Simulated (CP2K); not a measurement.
# C3H8SSi (SMILES CC1[SiH2]CS1) at GFN0-xTB

What is the energy change on altering one bond length of C3H8SSi at GFN0-xTB? 

The results are computed with CP2K 2026.2.

2 further runs of the same task are left out: 1 that didn't finish, 1 set aside as unsound or not needed.

## 1. The structure to begin with

The species is C3H8SSi (13 atoms), meant as a singlet with charge 0. As SMILES, `CC1[SiH2]CS1`. Geometry: a rough force-field guess.

Bond lengths: C1–C2 1.480 Å, C2–Si3 1.869 Å, Si3–C4 1.862 Å, C2–S5 1.859 Å, C4–S5 1.856 Å, C1–H6 1.161 Å, C1–H7 1.053 Å, C1–H8 1.118 Å, C2–H9 1.139 Å, Si3–H10 1.539 Å, Si3–H11 1.475 Å, C4–H12 1.116 Å, C4–H13 1.007 Å. Some angles: C1–C2–Si3 115.0°, C1–C2–S5 114.3°, Si3–C2–S5 88.1°, C2–Si3–C4 85.5°, Si3–C4–S5 88.4°, C2–S5–C4 86.0°, C1–C2–H9 112.1°, Si3–C2–H9 113.3°, S5–C2–H9 112.0°, C2–C1–H6 108.9°.

## 2. Energy and forces at GFN0-xTB

molecule.xyz reads:

```xyz
13

C     -1.580200    -0.379900     0.451600
C     -0.270900     0.156200     0.886900
Si     1.212400    -0.583100     0.023600
C      1.000300     0.796700    -1.209300
S      0.177600     1.791300     0.123800
H     -2.423400     0.298300     0.873000
H     -1.771900    -1.359700     0.787400
H     -1.721500    -0.307000    -0.655000
H     -0.169700     0.173500     2.020900
H      2.516000    -0.440900     0.829700
H      1.035700    -1.962600    -0.468500
H      0.241800     0.531700    -1.983500
H      1.774200     1.250700    -1.665800
```

cp2k_ase.py reads:

```python
import numpy as np
from ase.io import read
from ase.calculators.cp2k import CP2K

atoms = read("molecule.xyz")
atoms.set_cell([12.9, 11.8, 12.0])
atoms.center()
cp2k_input = """
&FORCE_EVAL
    METHOD QUICKSTEP
    &DFT
        ! Quickstep
        &QS
            METHOD XTB
            EPS_DEFAULT 1.0E-10
            &XTB
                GFN_TYPE 0
                CHECK_ATOMIC_CHARGES F
            &END XTB
        &END QS
        ! cluster boundary conditions
        &POISSON
            PERIODIC NONE
            POISSON_SOLVER ANALYTIC
        &END POISSON
        ! self-consistent field
        &SCF
            SCF_GUESS ATOMIC
            EPS_SCF 1.0E-07
            MAX_SCF 150
            ADDED_MOS 4
            &DIAGONALIZATION
                ALGORITHM STANDARD
            &END DIAGONALIZATION
            &MIXING
                METHOD DIRECT_P_MIXING
                ALPHA 0.4
            &END MIXING
            &SMEAR ON
                METHOD FERMI_DIRAC
                ELECTRONIC_TEMPERATURE [K] 300
            &END SMEAR
        &END SCF
        &PRINT
            &MOMENTS
                PERIODIC F
                REFERENCE COM
                MAX_MOMENT 1
            &END MOMENTS
            &MO ON
                ENERGIES T
                OCCUPATION_NUMBERS T
                NDIGITS 6
                &EACH
                    QS_SCF 0
                &END EACH
                ADD_LAST NUMERIC
            &END MO
            &HIRSHFELD OFF
            &END HIRSHFELD
        &END PRINT
    &END DFT
    ! atoms, cell and kinds
    &SUBSYS
    &END SUBSYS
&END FORCE_EVAL
"""
calc = CP2K(command="cp2k.psmp -s", label="qs", inp=cp2k_input, basis_set=None, basis_set_file=None, potential_file=None, pseudo_potential=None, xc=None, cutoff=None, max_scf=None, charge=None, uks=False,
            force_eval_method=None, print_level="LOW", poisson_solver=None, stress_tensor=False)
atoms.calc = calc
print("E / eV:", round(atoms.get_potential_energy(), 6))
forces = atoms.get_forces()
print(np.array2string(forces, precision=5, suppress_small=True))
print("largest force / (eV/A): %.4f" % np.linalg.norm(forces, axis=1).max())
```

The run is started by

```sh
$ OMP_NUM_THREADS=1 python cp2k_ase.py
```

Log:

```text
E / eV: -430.089956
[[-2.32509  2.48157 -0.5484 ]
 [ 0.919    0.22814  1.49099]
 [ 1.37486 -0.89037  0.41921]
 [-3.16857 -1.5503   0.74226]
 [-0.07792 -0.2451   0.01129]
 [ 1.05449 -0.97472 -0.49084]
 [-0.09533 -1.29708  0.36119]
 [ 0.36783 -0.22989  0.74244]
 [-0.28362  0.16451 -1.26108]
 [-1.05954 -0.153   -0.65217]
 [ 0.15548  0.49372  0.20633]
 [ 0.30725  0.18782  0.3839 ]
 [ 2.83115  1.78471 -1.40512]]
largest force / (eV/A): 3.6297
```

qs.out:

```text
CP2K| version string:                                       CP2K version 2026.2
 CP2K| Input file name                                                    qs.inp

[... 19 lines left out ...]
 *** WARNING in qs_kind_types.F:2330 :: Information provided in the input ***
[... 51 lines left out ...]
  Core Hamiltonian energy:                                    -15.94376996782869
[... 2 lines left out ...]
  Charge equilibration energy:                                 -0.04752123553873
[... 2 lines left out ...]
  Fermi energy:                                                -0.28325358110593
[... 4 lines left out ...]
 TB_DIPOLE| Ref. Point [Bohr]      12.62701019      12.14715633      11.41034066
[... 2 lines left out ...]
 TB_DIPOLE| Derivative [a.u.]       0.00000000       0.00000000       0.00000000
[... 42 lines left out ...]
 -------------------------------------------------------------------------------
```

Wall time 1.4 s (1 thread of Intel Xeon 6975P-C (Granite Rapids), shared host); peak memory 0.19 GiB.

## 3. The distorted shape

molecule.xyz reads:

```xyz
13

C     -1.851038    -0.538784     0.611359
C     -0.541738    -0.002684     1.046659
Si     0.941562    -0.741984     0.183359
C      0.729462     0.637816    -1.049541
S     -0.093238     1.632416     0.283559
H     -2.694238     0.139416     1.032759
H     -2.042738    -1.518584     0.947159
H     -1.992338    -0.465884    -0.495241
H     -0.440538     0.014616     2.180659
H      2.245162    -0.599784     0.989459
H      0.764862    -2.121484    -0.308741
H     -0.029038     0.372816    -1.823741
H      1.774200     1.250700    -1.665800
```

run.py reads:

```python
import numpy as np
from ase.io import read
from ase.calculators.cp2k import CP2K

atoms = read("molecule.xyz")
atoms.set_cell([12.9, 11.8, 12.0])
atoms.center()
inp = """
&FORCE_EVAL
    METHOD QUICKSTEP
    &DFT
        CHARGE 0
        MULTIPLICITY 1
        &QS
            METHOD XTB
            EPS_DEFAULT 1.0E-10
            &XTB
                GFN_TYPE 0
                CHECK_ATOMIC_CHARGES F
            &END XTB
        &END QS
        &POISSON
            PERIODIC NONE
            POISSON_SOLVER ANALYTIC
        &END POISSON
        &SCF
            SCF_GUESS ATOMIC
            EPS_SCF 1.0E-07
            MAX_SCF 150
            ADDED_MOS 4
            &DIAGONALIZATION
                ALGORITHM STANDARD
            &END DIAGONALIZATION
            &MIXING
                METHOD DIRECT_P_MIXING
                ALPHA 0.4
            &END MIXING
            &SMEAR ON
                METHOD FERMI_DIRAC
                ELECTRONIC_TEMPERATURE [K] 300
            &END SMEAR
        &END SCF
        &PRINT
            &MOMENTS
                PERIODIC F
                REFERENCE COM
                MAX_MOMENT 1
            &END MOMENTS
            &MO ON
                ENERGIES T
                OCCUPATION_NUMBERS T
                NDIGITS 6
                &EACH
                    QS_SCF 0
                &END EACH
                ADD_LAST NUMERIC
            &END MO
            &HIRSHFELD OFF
            &END HIRSHFELD
        &END PRINT
    &END DFT
    &SUBSYS
    &END SUBSYS
&END FORCE_EVAL
"""
cp2k = CP2K(command="cp2k.psmp -s", label="mol", inp=inp, basis_set=None, basis_set_file=None, potential_file=None, pseudo_potential=None, xc=None, cutoff=None, max_scf=None, charge=None, uks=False,
            force_eval_method=None, print_level="LOW", poisson_solver=None, stress_tensor=False)
atoms.calc = cp2k
e = atoms.get_potential_energy()
f = atoms.get_forces()
print(f"energy = {e:.6f} eV")
print("forces (eV/angstrom):")
for s, v in zip(atoms.get_chemical_symbols(), f):
    print(f"{s:2s} {v[0]:10.5f} {v[1]:10.5f} {v[2]:10.5f}")
```

The run is started by

```sh
$ OMP_NUM_THREADS=1 python run.py
```

Log:

```text
energy = -429.543886 eV
forces (eV/angstrom):
C    -2.32303    2.48501   -0.55840
C     0.94928    0.27992    1.37881
Si    1.52578   -0.84190    0.35026
C     1.89426    1.41173   -1.97199
S     0.00665   -0.19968   -0.09372
H     1.05516   -0.97541   -0.48851
H    -0.09427   -1.29732    0.36284
H     0.36653   -0.23055    0.74646
H    -0.25841    0.16856   -1.27671
H    -1.05432   -0.15327   -0.64648
H     0.15457    0.49481    0.19553
H     0.65200    0.42773    0.25326
H    -2.87420   -1.56963    1.74867
```

mol.out:

```text
CP2K| version string:                                       CP2K version 2026.2
 CP2K| Input file name                                                   mol.inp

[... 19 lines left out ...]
 *** WARNING in qs_kind_types.F:2330 :: Information provided in the input ***
[... 51 lines left out ...]
  Core Hamiltonian energy:                                    -15.89067414008436
[... 2 lines left out ...]
  Charge equilibration energy:                                 -0.04702692965519
[... 2 lines left out ...]
  Fermi energy:                                                -0.28429265856460
[... 4 lines left out ...]
 TB_DIPOLE| Ref. Point [Bohr]      12.63195880      12.15005937      11.40742163
[... 2 lines left out ...]
 TB_DIPOLE| Derivative [a.u.]       0.00000000       0.00000000       0.00000000
[... 37 lines left out ...]
 -------------------------------------------------------------------------------
```

Run time: 1.4 s. Hardware: 1 thread of Intel Xeon 6975P-C (Granite Rapids), shared host; peak memory 0.19 GiB.

## 4. What came out

Level: GFN0-xTB.

| quantity | value |
| --- | --- |
| first shape: total energy | -15.80552 Eh |
| first shape: dipole moment (from atomic charges alone) | 2.89 D |
| first shape: HOMO energy | -10.71 eV |
| first shape: LUMO energy | -6.81 eV |
| first shape: HOMO–LUMO gap | 3.90 eV |
| first shape: dispersion energy | -11.78 kJ/mol |
| distorted shape: total energy | -15.78545 Eh |
| distorted shape: dipole moment (from atomic charges alone) | 2.91 D |
| distorted shape: HOMO energy | -10.72 eV |
| distorted shape: LUMO energy | -6.84 eV |
| distorted shape: HOMO–LUMO gap | 3.88 eV |
| distorted shape: dispersion energy | -11.80 kJ/mol |
| energy change with the C4–H13 bond stretched from 1.007 to 1.359 Å | 0.546 eV |

**Reading.** With the C4–H13 bond stretched from 1.007 to 1.359 Å the energy rises by 0.55 eV (12.6 kcal/mol). The first shape isn't relaxed at this level, so the change isn't measured from a minimum. The dipole (first shape) comes from point charges on the atoms alone, without atomic dipoles, so it is partial. The dipole (distorted shape) comes from point charges on the atoms alone, without atomic dipoles, so it is partial.
